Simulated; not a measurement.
**GaBSb2 (ordered alloy on zincblende lattice): testing the settings of Wannier runs**

Aim: run 3 Wannier inputs for GaBSb2 (ordered alloy on zincblende lattice) as typed, and read from each log whether it ends well.

Method: plane waves, PAW; the settings change from run to run, as each input shows.

## Step 1: The system as given

The structure is tetragonal, space group P-4m2 (No. 115). The conventional cell has a = 3.994 Å, b = 3.994 Å, c = 5.800 Å, α = 90.00°, β = 90.00°, γ = 90.00°. B (site symmetry -4m2) has 4 Sb at 2.36 Å as nearest neighbours. Sb (site symmetry 2mm) has 2 B at 2.36 Å and 2 Ga at 2.58 Å as nearest neighbours. Around Ga (site symmetry -4m2) lie 4 Sb at 2.58 Å.

Coordinates:

```xyz
4
Lattice="3.9942 0.0000 0.0000 0.0000 3.9942 0.0000 0.0000 0.0000 5.8004" Properties=species:S:1:pos:R:3 pbc="T T T"
B     0.0000    0.0000    0.0000
Sb    0.0000    1.9971    1.2604
Ga    1.9971    1.9971    2.9002
Sb    1.9971    0.0000    4.5400
```

Cell and atoms come from an earlier r2SCAN relaxation.

## Step 2: Run 1

The input, input.yaml:

```yaml
crystal:
  lattice:
    - [3.9942036189, 0.0, 0.0]
    - [0.0, 3.9942036189, 0.0]
    - [0.0, 0.0, 5.8003749963]
  atoms:
    - { symbol: B, position: [0.0, 0.0, 0.0] }
    - { symbol: Sb, position: [0.0, 0.5, 0.2172915758] }
    - { symbol: Ga, position: [0.5, 0.5, 0.5] }
    - { symbol: Sb, position: [0.5, 0.0, 0.7827084242] }
kpoints:
  mp_grid: { grid: [6, 6, 4] }
  band_path:
    path:
      - [[0.0, 0.0, 0.0], [-1.368059280559e-51, 0.5, -1.893457215143e-67], [0.5, 0.5, 1.484885039492e-33], [0.0, 0.0, 0.0], [1.458911600558e-50, -7.061599366754e-84, 0.5], [-3.985999955701e-50, 0.5, 0.5], [0.5, 0.5, 0.5], [1.458911600558e-50, -7.061599366754e-84, 0.5]]
      - [[-1.368059280559e-51, 0.5, -1.893457215143e-67], [-3.985999955701e-50, 0.5, 0.5]]
      - [[0.5, 0.5, 1.484885039492e-33], [0.5, 0.5, 0.5]]
    npoints: 10
hamiltonian:
  xc: pbe
scf:
  occupations: { method: fermi_dirac, width: 0.02 }
  n_extra_bands: 8
output:
  forces: false
  stress: false
  eigenvalues: true
  wannier:
    kmesh: [4, 4, 4]
    projections:
      - { species: B, l: s, shell: 2 }
      - { species: Ga, l: s, shell: 4 }
      - { species: Sb, l: p, shell: 5 }
    minimise: true
    write_hr: true
    conv_tol: 1.0e-08
    max_iter: 3000
    disentanglement: { window: [-0.7, 21.3], frozen_window: [2.3, 10.1] }
```

On the command line:

```bash
$ dft run input.yaml --threads 4 --pin off --max-ram 3686MiB --backend cpu --events-out ev --progress --plain --runs-dir out
```

Output:

```text
Warning: RAYON_NUM_THREADS=4 ignored (pool sized by the plan → 4); use --threads N
scf.n_extra_bands = 8 over 23 filled bands (N_el = 46.0): the run solves 31 bands
Engine: dft, aarch64-unknown-linux-gnu
Pseudopotentials: kind: paw
Pseudopotential: B, paw, valence charge 3, recommended cutoff 420 eV (normal), B.paw
Pseudopotential: Sb, paw, valence charge 15, recommended cutoff 420 eV (normal), Sb.paw
Pseudopotential: Ga, paw, valence charge 13, recommended cutoff 420 eV (normal), Ga.paw
Functional definition: PBE
  parameter kappa = 0.804
  parameter beta = 0.06672455060314922
  exchange = pbe_x(kappa = kappa, mu = beta*pi^2/3)
  correlation = pbe_c(beta = beta)
Crystal: 4 atoms, lattice volume = 92.537 Å³
Basis set: ecut = 420 eV, 1819 PW (Γ)
Bands: 31, of which v1, the nominal top of the filled ones, is band 23 counted from 1 (22 counted from 0)
Symmetry: 8 space group operations
Space group: P-4m2 (ITA 115), of the structure as read, at distance tolerance 4.5e-5 Å
k-points: 30 of 144 (time reversal used)
Non-local potential: B, projectors of the file, l = 0: 2, l = 1: 2, l = 2: 1
Non-local potential: Sb, projectors of the file, l = 0: 2, l = 1: 2, l = 2: 2, l = 3: 2
Non-local potential: Ga, projectors of the file, l = 0: 2, l = 1: 2, l = 2: 3, l = 3: 1
PAW form: soft (Blöchl's): semilocal exchange-correlation on the pseudo side does not see the compensation charge
PAW one-centre angular grid: B, 110 points (default); XC on 64 Gauss nodes
PAW one-centre angular grid: Sb, 590 points (default); XC on 64 Gauss nodes
PAW one-centre angular grid: Ga, 590 points (default); XC on 64 Gauss nodes
Initial density: superposition of atomic densities (neutral atoms: chi_scale 0, normalization atom), corrected by the library's trained network
Initial wavefunctions: pseudopotential atomic-orbital guess
Functional: x = pbe(κ = 0.804, μ = 0.2195149727645171), c = pbe(β = 0.06672455060314922)
SCF iter   1: F=—  HF=-16906.863062 eV  |F-HF|=—  |Δ(HF+E_count)|=         —  Δρ=3.48e-3  dr2=3.56e-2  ethr=1.77e-3  ⟨swp⟩=6.4  Hψ=4242  notcnv=0
preconditioner: auto → Resta (q_TF=auto, 2.428 Å⁻¹)  ε∞=3.2  [insulator: Δε(μ)=0.153 eV  Ē_g=13.307 eV  σ=0.020 eV  W_gap=0.61  n_scr=20 (ndim 8)  ℏωp=19.7 eV  f_vac=0.029  D(μ)=0.45/eV (n_scr^D=0)  ε∞_Penn≈3.2]
SCF iter   2: F=—  HF=-16906.854000 eV  |F-HF|=—  |Δ(HF+E_count)|=   9.06e-3  Δρ=1.13e-3  dr2=1.15e-3  ethr=7.75e-5  ⟨swp⟩=3.8  Hψ=2059  notcnv=0  defer=73
preconditioner: auto → Kerker (q_TF=auto, 2.428 Å⁻¹)  [metal: Δε(μ)=0.045 eV  Ē_g=13.243 eV  σ=0.020 eV  W_gap=0.49  n_scr=20 (ndim 8)  ℏωp=19.7 eV  f_vac=0.028  D(μ)=0.36/eV (n_scr^D=0)]
SCF iter   3: F=—  HF=-16906.853766 eV  |F-HF|=—  |Δ(HF+E_count)|=   2.34e-4  Δρ=5.64e-4  dr2=5.33e-4  ethr=2.50e-6  ⟨swp⟩=2.8  Hψ=1551  notcnv=0  defer=73
SCF iter   4: F=—  HF=-16906.853758 eV  |F-HF|=—  |Δ(HF+E_count)|=   8.23e-6  Δρ=2.67e-4  dr2=9.91e-5  ethr=1.16e-6  ⟨swp⟩=2.0  Hψ=1207  notcnv=0  defer=73
SCF iter   5: F=—  HF=-16906.853777 eV  |F-HF|=—  |Δ(HF+E_count)|=   1.94e-5  Δρ=1.03e-4  dr2=1.95e-5  ethr=2.15e-7  ⟨swp⟩=2.0  Hψ=1227  notcnv=0  defer=73
SCF iter   6: F=—  HF=-16906.853790 eV  |F-HF|=—  |Δ(HF+E_count)|=   1.24e-5  Δρ=4.38e-5  dr2=3.41e-6  ethr=4.25e-8  ⟨swp⟩=2.0  Hψ=1073  notcnv=0  defer=73
SCF iter   7: F=—  HF=-16906.853793 eV  |F-HF|=—  |Δ(HF+E_count)|=   3.01e-6  Δρ=1.12e-5  dr2=1.60e-7  ethr=7.41e-9  ⟨swp⟩=2.0  Hψ=1098  notcnv=0  defer=73
SCF iter   8: F=-16906.853793 eV  HF=-16906.853793 eV  |F-HF|=2.16e-9  |Δ(HF+E_count)|=   1.42e-7  Δρ=2.49e-6  dr2=7.63e-9  ethr=2.17e-10  ⟨swp⟩=7.5  Hψ=2819  notcnv=0
SCF 1 converged in 8 iterations: F = -16906.853793 eV  dr2 = 7.63e-9
NSCF: frozen V_eff on 93 k-points
NSCF: frozen V_eff on 21 k-points
the Wannier pass solved 21 of the 64 points of its mesh, and has the states at the others by symmetry: states obtained by the crystal's operations at points that were solved too leave a residual of 2.85e-13 eV (read by the count's bands and the next), within 8.33e-6 eV
NSCF: frozen V_eff on 21 k-points
the Wannier pass solved 21 of the 64 points of its mesh, and has the states at the others by symmetry: states obtained by the crystal's operations at points that were solved too leave a residual of 2.69e-13 eV (read by the count's bands and the next), within 8.33e-6 eV
NSCF: frozen V_eff on 21 k-points
the Wannier pass solved 21 of the 64 points of its mesh, and has the states at the others by symmetry: states obtained by the crystal's operations at points that were solved too leave a residual of 3.30e-13 eV (read by the count's bands and the next), within 8.33e-6 eV
SCF converged after 8 iterations
Free energy (F): -16906.853793 eV
Harris-Foulkes:  -16906.853793 eV  (|F-HF|=2.16e-9)
Internal energy: -16906.853340 eV  (E = F + TS)
E sigma→0 (E₀):  -16906.853566 eV
Entropy (-TS):   -0.000453 eV (-0.113 meV/atom)
Fermi energy:    9.265823 eV
--- Per-component energies (eV) ---
  E_band       = -402.879357
  E_kinetic    = 575.562962
  E_local      = -5510.939631  (includes V_loc(G=0)·N_el)
  E_nonlocal   = 1163.097583
  E_hartree    = 2532.010428
  E_xc         = -376.956943
  E_vxc        = -287.312278  (∫ρ·V_xc dr)
  E_paw        = -11220.576986  (= ΣΔE_a)
  E_vpaw       = -1407.307678  (= ΣTr[D̂ρ^β])
  E_aug_tail   = -0.000113  (compensation charges beyond the density's cutoff)
  E_ewald      = -4069.050641
  E_smearing   = -0.000453  (= −TS)
  E_closure    = -0.000000  (closes the sum)
  Σ components = -16906.853793   (vs F -16906.853793, Δ=0.00e0)
--- Band table (eV; the first three rows and the last of 30) ---
  k-point 0: bands = ["-20.0626", "-20.0626", "-20.0545", "-20.0467", "-20.0431", "-20.0411", "-20.0411", "-20.0370", "-20.0219", "-20.0128", "-6.0353", "-5.9827", "-5.9827", "-5.9494", "-5.9430", "-3.4931", "-0.3580", "1.5160", "5.7731", "5.7731", "8.9101", "9.2518", "9.2974", "9.2974", "9.9115", "10.6716", "11.6435", "11.6435", "11.9362", "15.3349", "17.4773"]
  k-point 1: bands = ["-20.0615", "-20.0615", "-20.0538", "-20.0471", "-20.0433", "-20.0421", "-20.0421", "-20.0370", "-20.0214", "-20.0133", "-6.0373", "-5.9831", "-5.9831", "-5.9478", "-5.9430", "-3.2644", "-1.2796", "2.7902", "5.9579", "5.9579", "7.0983", "8.5334", "8.5334", "9.6488", "10.1108", "11.6915", "11.9275", "12.7145", "12.7145", "15.9691", "16.4252"]
  k-point 2: bands = ["-20.0604", "-20.0604", "-20.0529", "-20.0477", "-20.0435", "-20.0433", "-20.0433", "-20.0371", "-20.0207", "-20.0139", "-6.0391", "-5.9835", "-5.9835", "-5.9463", "-5.9431", "-2.8150", "-2.1306", "4.8439", "4.9174", "6.2185", "6.2185", "7.8997", "7.8997", "9.9103", "9.9526", "12.1887", "12.3713", "14.0052", "14.0052", "15.1951", "15.5286"]
  k-point 29: bands = ["-20.0662", "-20.0602", "-20.0550", "-20.0385", "-20.0346", "-20.0346", "-20.0295", "-20.0295", "-20.0225", "-20.0225", "-6.0284", "-6.0284", "-5.9628", "-5.9593", "-5.9393", "-0.2559", "-0.2559", "1.3196", "2.3518", "4.7644", "5.0806", "5.2330", "5.2330", "12.7795", "12.9161", "12.9161", "13.0529", "13.4326", "13.7146", "14.1319", "14.1319"]
Error: a combination of the trial orbitals is all but absent from the optimal subspace at ik = 0: its weight there is 1.8e-15 of the largest combination's or less, which the computation cannot tell from zero, so that the projections give no starting gauge (the trial orbitals are those of output.wannier.projections, and ik = 0 is k-point 1 of the .win and .amn files); move output.wannier.disentanglement.frozen_window, whose bands are always kept in the subspace
```

Wall time 12 s (4 threads of Arm Neoverse V1, shared host); peak memory 0.43 GiB.

**Diagnosis.** The run stopped with an error. Some combination of the trial orbitals has almost no weight, at one k point, in the states chosen from the window. To mend it, choose trial orbitals that match the bands, or move the windows as the message advises.

## Step 3: Run 2

Changes to input.yaml since step 2:

```diff
@@ -19,3 +19,3 @@
 hamiltonian:
-  xc: pbe
+  xc: r2scan
 scf:
@@ -37,2 +37,2 @@
     max_iter: 3000
-    disentanglement: { window: [-0.7, 21.3], frozen_window: [2.3, 10.1] }
+    disentanglement: { window: [-0.82, 21.2], frozen_window: [2.18, 10.0] }
```

On the command line:

```bash
$ dft run input.yaml --threads 4 --pin off --max-ram 3686MiB --backend cpu --events-out ev --progress --plain --runs-dir out
```

Output:

```text
Warning: RAYON_NUM_THREADS=4 ignored (pool sized by the plan → 4); use --threads N
scf.n_extra_bands = 8 over 23 filled bands (N_el = 46.0): the run solves 31 bands
[... 2 set-up lines as earlier in the session ...]
Pseudopotential: B, paw, valence charge 3, recommended cutoff 500 eV (meta_gga), B.paw
Pseudopotential: Sb, paw, valence charge 15, recommended cutoff 500 eV (meta_gga), Sb.paw
Pseudopotential: Ga, paw, valence charge 13, recommended cutoff 500 eV (meta_gga), Ga.paw
Functional definition: r2SCAN
  parameter k0 = 0.174
  parameter k1 = 0.065
  parameter a1 = 4.9479
  exchange = r2scan_x(k0 = k0, k1 = k1, a1 = a1)
  correlation = r2scan_c
Crystal: 4 atoms, lattice volume = 92.537 Å³
Basis set: ecut = 500 eV, 2373 PW (Γ), exchange–correlation on 120×120×180 points (64 copies of the dense FFT grid, shifted against one another)
Bands: 31, of which v1, the nominal top of the filled ones, is band 23 counted from 1 (22 counted from 0)
[... 2 set-up lines as earlier in the session ...]
k-points: 30 of 144 (time reversal used)
[... 4 set-up lines as earlier in the session ...]
PAW frozen core: B, regenerated for the run's functional (the file was generated under x = pbe(κ = 0.804, μ = 0.2195149727645171), c = pbe(β = 0.06672455060314922))
PAW frozen core: Sb, regenerated for the run's functional (the file was generated under x = pbe(κ = 0.804, μ = 0.2195149727645171), c = pbe(β = 0.06672455060314922))
PAW frozen core: Ga, regenerated for the run's functional (the file was generated under x = pbe(κ = 0.804, μ = 0.2195149727645171), c = pbe(β = 0.06672455060314922))
PAW one-centre angular grid: B, 302 points (default); XC on 160 Gauss nodes
PAW one-centre angular grid: Sb, 590 points (default); XC on 160 Gauss nodes
PAW one-centre angular grid: Ga, 590 points (default); XC on 160 Gauss nodes
[... 2 set-up lines as earlier in the session ...]
Functional: x = r2scan, c = r2scan; τ floored in thin density (d = 2e-4 eV/Å³)
SCF iter   1: F=—  HF=-16944.269904 eV  |F-HF|=—  |Δ(HF+E_count)|=         —  Δρ=8.53e-3  dr2=1.06e-1  dr2_τ=5.02e-2  ethr=1.77e-3  ⟨swp⟩=6.5  Hψ=4253  notcnv=0
preconditioner: auto → Resta (q_TF=auto, 2.428 Å⁻¹)  ε∞=3.0  [insulator: Δε(μ)=0.183 eV  Ē_g=14.094 eV  σ=0.020 eV  W_gap=0.62  n_scr=20 (ndim 8)  ℏωp=19.7 eV  f_vac=0.031  D(μ)=0.45/eV (n_scr^D=0)  ε∞_Penn≈3.0]
SCF iter   2: F=—  HF=-16944.279061 eV  |F-HF|=—  |Δ(HF+E_count)|=   9.16e-3  Δρ=2.24e-3  dr2=2.50e-3  dr2_τ=4.34e-4  ethr=2.31e-4  ⟨swp⟩=2.9  Hψ=1817  notcnv=0  defer=74
SCF iter   3: F=—  HF=-16944.278460 eV  |F-HF|=—  |Δ(HF+E_count)|=   6.01e-4  Δρ=1.66e-3  dr2=1.14e-3  dr2_τ=2.80e-5  ethr=5.43e-6  ⟨swp⟩=2.0  Hψ=1409  notcnv=0  defer=74
SCF iter   4: F=—  HF=-16944.278535 eV  |F-HF|=—  |Δ(HF+E_count)|=   7.48e-5  Δρ=5.46e-4  dr2=1.44e-4  dr2_τ=3.20e-6  ethr=2.48e-6  ⟨swp⟩=2.0  Hψ=1391  notcnv=0  defer=74
SCF iter   5: F=—  HF=-16944.278580 eV  |F-HF|=—  |Δ(HF+E_count)|=   4.51e-5  Δρ=7.81e-5  dr2=6.22e-6  dr2_τ=1.16e-7  ethr=3.14e-7  ⟨swp⟩=2.6  Hψ=1227  notcnv=0  defer=74
SCF iter   6: F=—  HF=-16944.278581 eV  |F-HF|=—  |Δ(HF+E_count)|=   5.27e-7  Δρ=2.49e-5  dr2=7.29e-7  dr2_τ=1.19e-8  ethr=1.35e-8  ⟨swp⟩=2.0  Hψ=1095  notcnv=0  defer=74
SCF iter   7: F=-16944.278581 eV  HF=-16944.278581 eV  |F-HF|=9.26e-9  |Δ(HF+E_count)|=   4.02e-7  Δρ=4.26e-6  dr2=2.13e-8  dr2_τ=4.46e-10  ethr=2.17e-10  ⟨swp⟩=8.9  Hψ=3364  notcnv=0
SCF 1 converged in 7 iterations: F = -16944.278581 eV  dr2 = 2.13e-8
NSCF: frozen V_eff on 93 k-points
NSCF: frozen V_eff on 21 k-points
the Wannier pass solved 21 of the 64 points of its mesh, and has the states at the others by symmetry: states obtained by the crystal's operations at points that were solved too leave a residual of 2.16e-13 eV (read by the count's bands and the next), within 8.33e-6 eV
NSCF: frozen V_eff on 21 k-points
the Wannier pass solved 21 of the 64 points of its mesh, and has the states at the others by symmetry: states obtained by the crystal's operations at points that were solved too leave a residual of 2.27e-13 eV (read by the count's bands and the next), within 8.33e-6 eV
NSCF: frozen V_eff on 21 k-points
the Wannier pass solved 21 of the 64 points of its mesh, and has the states at the others by symmetry: states obtained by the crystal's operations at points that were solved too leave a residual of 3.85e-13 eV (read by the count's bands and the next), within 8.33e-6 eV
SCF converged after 7 iterations
Free energy (F): -16944.278581 eV
Harris-Foulkes:  -16944.278581 eV  (|F-HF|=9.26e-9)
Internal energy: -16944.278034 eV  (E = F + TS)
E sigma→0 (E₀):  -16944.278308 eV
Entropy (-TS):   -0.000547 eV (-0.137 meV/atom)
Fermi energy:    9.202328 eV
--- Per-component energies (eV) ---
  E_band       = -432.750773
  E_kinetic    = 572.866284
  E_local      = -5514.667202  (includes V_loc(G=0)·N_el)
  E_nonlocal   = 1166.472001
  E_hartree    = 2536.833728
  E_xc         = -346.884394
  E_vxc        = -303.805765  (∫ρ·V_xc dr)
  E_paw        = -11290.188331  (= ΣΔE_a)
  E_vpaw       = -1445.929775  (= ΣTr[D̂ρ^β])
  E_aug_tail   = -0.000041  (compensation charges beyond the density's cutoff)
  E_vtau       = 18.650108  (kinetic-family band-sum trace: ∫τ·v_τ [+ j·A + Jᵃ·Aᵃ] dr)
  E_ewald      = -4069.050641
  E_core_change = 0.340562  (= ΣΔE_core)
  E_smearing   = -0.000547  (= −TS)
  E_closure    = -0.000000  (closes the sum)
  Σ components = -16944.278581   (vs F -16944.278581, Δ=0.00e0)
--- Band table (eV; the first three rows and the last of 30) ---
  k-point 0: bands = ["-20.9740", "-20.9740", "-20.9666", "-20.9571", "-20.9504", "-20.9504", "-20.9483", "-20.9409", "-20.9249", "-20.9146", "-6.6422", "-6.5850", "-6.5850", "-6.5460", "-6.5400", "-4.1832", "-0.8122", "1.0156", "5.4831", "5.4831", "8.7971", "9.1841", "9.1841", "9.2854", "9.9919", "10.9373", "11.6871", "11.6871", "12.0112", "15.7971", "17.9538"]
  k-point 1: bands = ["-20.9728", "-20.9728", "-20.9658", "-20.9578", "-20.9516", "-20.9516", "-20.9483", "-20.9409", "-20.9243", "-20.9152", "-6.6447", "-6.5854", "-6.5854", "-6.5441", "-6.5400", "-3.9453", "-1.8161", "2.3975", "5.6805", "5.6805", "6.9663", "8.3746", "8.3746", "9.6856", "10.1717", "11.8278", "12.1837", "12.8314", "12.8314", "16.2807", "16.8738"]
  k-point 2: bands = ["-20.9715", "-20.9715", "-20.9649", "-20.9586", "-20.9529", "-20.9529", "-20.9483", "-20.9409", "-20.9236", "-20.9160", "-6.6471", "-6.5858", "-6.5858", "-6.5425", "-6.5400", "-3.4915", "-2.7010", "4.5091", "4.7348", "5.9611", "5.9611", "7.6996", "7.6996", "9.9725", "9.9853", "12.3755", "12.5961", "14.2367", "14.2367", "15.5698", "15.7923"]
  k-point 29: bands = ["-20.9775", "-20.9727", "-20.9654", "-20.9475", "-20.9386", "-20.9386", "-20.9377", "-20.9377", "-20.9255", "-20.9255", "-6.6340", "-6.6340", "-6.5611", "-6.5604", "-6.5351", "-0.7019", "-0.7019", "0.6888", "1.9722", "4.4549", "4.7924", "4.9399", "4.9399", "12.9923", "13.1653", "13.1653", "13.2481", "13.6043", "13.9119", "14.3450", "14.3450"]
Error: a combination of the trial orbitals is all but absent from the optimal subspace at ik = 0: its weight there is 1.8e-15 of the largest combination's or less, which the computation cannot tell from zero, so that the projections give no starting gauge (the trial orbitals are those of output.wannier.projections, and ik = 0 is k-point 1 of the .win and .amn files); move output.wannier.disentanglement.frozen_window, whose bands are always kept in the subspace
```

It took 21 s on 4 threads of Arm Neoverse V1, shared host; peak memory 0.59 GiB.

**Diagnosis.** The run stopped with an error. Some combination of the trial orbitals has almost no weight, at one k point, in the states chosen from the window. Fix: choose trial orbitals that match the bands, or move the windows as the message advises.

## Step 4: Run 3

Changes to input.yaml since step 3:

```diff
@@ -19,6 +19,6 @@
 hamiltonian:
-  xc: r2scan
+  xc: pbe
 scf:
   occupations: { method: fermi_dirac, width: 0.02 }
-  n_extra_bands: 8
+  n_extra_bands: 6
 output:
@@ -29,6 +29,3 @@
     kmesh: [4, 4, 4]
-    projections:
-      - { species: B, l: s, shell: 2 }
-      - { species: Ga, l: s, shell: 4 }
-      - { species: Sb, l: p, shell: 5 }
+    projections: [{ species: Sb, l: p, shell: 5 }]
     minimise: true
@@ -36,3 +33,2 @@
     conv_tol: 1.0e-08
-    max_iter: 3000
-    disentanglement: { window: [-0.82, 21.2], frozen_window: [2.18, 10.0] }
+    max_iter: 3
```

On the command line:

```bash
$ dft run input.yaml --threads 4 --pin off --max-ram 3686MiB --backend cpu --events-out ev --progress --plain --runs-dir out
```

Output:

```text
Error: invalid value for `output.wannier.max_iter`: must be ≥ 5; got 3
```

It took 0.06 s on 4 threads of Arm Neoverse V1, shared host; peak memory 0.082 GiB.

The program refused the input. The last message names the cause.

## Step 5: How the runs ended

| run | settings | ended | fault | time |
| --- | --- | --- | --- | --- |
| 1 | PBE, 8 functions, 4×4×4, window -0.7 to 21.3 eV, frozen 2.3 to 10.1 eV | stopped by an error | some combination of the trial orbitals has almost no weight, at one k point, in the states chosen from the window | 12 s |
| 2 | r2SCAN, 8 functions, 4×4×4, window -0.82 to 21.2 eV, frozen 2.18 to 10 eV | stopped by an error | some combination of the trial orbitals has almost no weight, at one k point, in the states chosen from the window | 21 s |
| 3 | PBE, 6 functions, 4×4×4 | refused | see the message | 0.06 s |

In words: 2 stopped by an error, 1 refused. No run passed without a fault or warning, so no result is quoted.
